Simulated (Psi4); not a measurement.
# CsBr (SMILES [Br][Cs]): OMP2/def2-TZVPP (core potential, density fitting for correlation)

Aim: the energy change on altering one bond length of CsBr at OMP2/def2-TZVPP (core potential, density fitting for correlation), from 2 runs. 

Program for the calculation: Psi4 1.11.

**1. The system as given**

CsBr: 2 atoms, total charge 0, spin state singlet. SMILES: `[Br][Cs]`. Geometry: the measured bond length.

Bond lengths: Br1–Cs2 3.072 Å.

**2. A single-point energy at OMP2/def2-TZVPP (core potential, density fitting for correlation)**

The input, job.inp:

```
memory 1.6 GB

molecule m {
  0 1
  Br
  Cs 1 R2

  R2 = 3.072251
  symmetry c1
}

set basis def2-TZVPP
set reference rhf
set puream true
set e_convergence 1e-09
set d_convergence 1e-08
set scf_type pk
set num_frozen_docc 9

result = energy("omp2")
```

The run is started by

```
$ psi4 -i job.inp -o job.out -n 1
```

job.out:

```text
[...]
    !!!  WARNING: ECP capability is in beta. Please check occupations closely.  !!!
[...]
  Running in c1 symmetry.
[...]
  Nuclear repulsion =   54.256901978728301
[...]
  Multiplicity = 1
[...]
  Nalpha       = 22
  Nbeta        = 22
[...]
    Number of basis functions: 84
[...]
   @RHF iter   1: -2592.06821854787722   -2.18224e+00   1.52279e-02 DIIS/ADIIS
[...]
   @RHF iter  10: -2592.36719723563556   -8.18545e-12   4.82152e-09 DIIS
[...]
    Orbital Energies [Eh]
    ---------------------
    Doubly Occupied:
       1A   -489.881861     2A    -65.025027     3A    -58.379403
       4A    -58.379403     5A    -58.379336     6A     -9.698406
       7A     -7.306361     8A     -7.306301     9A     -7.306301
      10A     -3.047100    11A     -3.047100    12A     -3.047031
      13A     -3.047013    14A     -3.047013    15A     -1.311303
      16A     -0.864831    17A     -0.677988    18A     -0.677988
      19A     -0.670466    20A     -0.313086    21A     -0.309186
      22A     -0.309186
[...]
  @RHF Final Energy: -2592.36719723563556
   => Energetics <=
    Nuclear Repulsion Energy =             54.2569019787283011
    One-Electron Energy =               -3729.1848174536257829
    Two-Electron Energy =                1082.5607182392620871
    Total Energy =                      -2592.3671972356351034
[...]
 Multipole Moments:
 ------------------------------------------------------------------------------------
     Multipole            Electronic (a.u.)      Nuclear  (a.u.)        Total (a.u.)
 ------------------------------------------------------------------------------------
 L = 1.  Multiply by 2.5417464519 to convert [e a0] to [Debye]
 Dipole X            :         -0.0000000            0.0000000           -0.0000000
 Dipole Y            :          0.0000000            0.0000000            0.0000000
 Dipole Z            :        112.5142951         -108.0274640            4.4868311
 Magnitude           :                                                    4.4868311
[...]
	Warning: cc_lambda option is changed to TRUE
	For this residual convergence, default PCG convergence is:     1.00e-07
[...]
	DF-MP2 Total Energy (a.u.)         : -2592.78725848102113
[...]
	DF-MP2 Total Energy (a.u.)         : -2592.79062366640574
[...]
	DF-OMP2 Total Energy (a.u.)        : -2592.79062366641256
[...]
```

It took 80 s on 1 thread of Intel Xeon at 2.50GHz (Skylake/Cascade Lake), shared host; peak memory 0.33 GiB.

**3. The distorted shape, same level**

The input, job.dat:

```
memory 1600 MB

molecule geom {
  0 1
  Br     0.000000     0.000000    -2.457849
  Cs     0.000000     0.000000     3.072251
  symmetry c1
  no_reorient
  no_com
}

set {
  basis def2-TZVPP
  puream true
  e_convergence 1e-09
  d_convergence 1e-08
  scf_type pk
  num_frozen_docc 9
}

e_tot, wfn = energy('omp2', return_wfn=True)
print_variables()
```

The run is started by

```
$ psi4 -n 1 job.dat job.out
```

job.out:

```text
[...]
    !!!  WARNING: ECP capability is in beta. Please check occupations closely.  !!!
[...]
  Running in c1 symmetry.
[...]
  Nuclear repulsion =   30.142460599455710
[...]
  Multiplicity = 1
[...]
  Nalpha       = 22
  Nbeta        = 22
[...]
    Number of basis functions: 84
[...]
   @RHF iter   1: -2591.98867069650987   -2.28482e+00   1.54375e-02 DIIS/ADIIS
[...]
   @RHF iter  10: -2592.30875636059773   -4.22915e-11   6.34032e-09 DIIS
[...]
    Orbital Energies [Eh]
    ---------------------
    Doubly Occupied:
       1A   -489.806638     2A    -64.949570     3A    -58.304008
       4A    -58.303905     5A    -58.303905     6A     -9.622758
       7A     -7.230943     8A     -7.230483     9A     -7.230483
      10A     -2.971809    11A     -2.971613    12A     -2.971613
      13A     -2.971024    14A     -2.971024    15A     -1.397988
      16A     -0.777604    17A     -0.761274    18A     -0.761274
      19A     -0.758735    20A     -0.232624    21A     -0.231613
      22A     -0.231613
[...]
  @RHF Final Energy: -2592.30875636059773
   => Energetics <=
    Nuclear Repulsion Energy =             30.1424605994557098
    One-Electron Energy =               -3682.9174350208395481
    Two-Electron Energy =                1060.4662180607861046
    Total Energy =                      -2592.3087563605977266
[...]
 Multipole Moments:
 ------------------------------------------------------------------------------------
     Multipole            Electronic (a.u.)      Nuclear  (a.u.)        Total (a.u.)
 ------------------------------------------------------------------------------------
 L = 1.  Multiply by 2.5417464519 to convert [e a0] to [Debye]
 Dipole X            :          0.0000000            0.0000000            0.0000000
 Dipole Y            :         -0.0000000            0.0000000           -0.0000000
 Dipole Z            :        120.1495535         -110.3117346            9.8378190
 Magnitude           :                                                    9.8378190
[...]
	Warning: cc_lambda option is changed to TRUE
	For this residual convergence, default PCG convergence is:     1.00e-07
[...]
	DF-MP2 Total Energy (a.u.)         : -2592.72020224295420
[...]
	DF-MP2 Total Energy (a.u.)         : -2592.72350816741937
[...]
	DF-OMP2 Total Energy (a.u.)        : -2592.72350816741982
[...]
```

It took 73 s on 1 thread of Intel Xeon at 2.50GHz (Skylake/Cascade Lake), shared host; peak memory 0.33 GiB.

**4. Summary of results**

At OMP2/def2-TZVPP (core potential, density fitting for correlation), 9 core orbitals frozen:

```
                                                           quantity           value
                                          first shape: total energy  -2592.79062 Eh
                   first shape: HOMO energy (Hartree–Fock orbitals)        -8.41 eV
                   first shape: LUMO energy (Hartree–Fock orbitals)        -0.21 eV
                 first shape: HOMO–LUMO gap (Hartree–Fock orbitals)         8.20 eV
           first shape: correlation energy (9 core orbitals frozen)      -423.4 mEh
                                      distorted shape: total energy  -2592.72351 Eh
               distorted shape: HOMO energy (Hartree–Fock orbitals)        -6.30 eV
               distorted shape: LUMO energy (Hartree–Fock orbitals)        -1.18 eV
             distorted shape: HOMO–LUMO gap (Hartree–Fock orbitals)         5.12 eV
       distorted shape: correlation energy (9 core orbitals frozen)      -414.8 mEh
energy change with the Br1–Cs2 bond stretched from 3.072 to 5.530 Å        1.826 eV
```

In words: With the Br1–Cs2 bond stretched from 3.072 to 5.530 Å the energy rises by 1.83 eV (42 kcal/mol). The first shape isn't relaxed at this level, so the change isn't measured from a minimum.
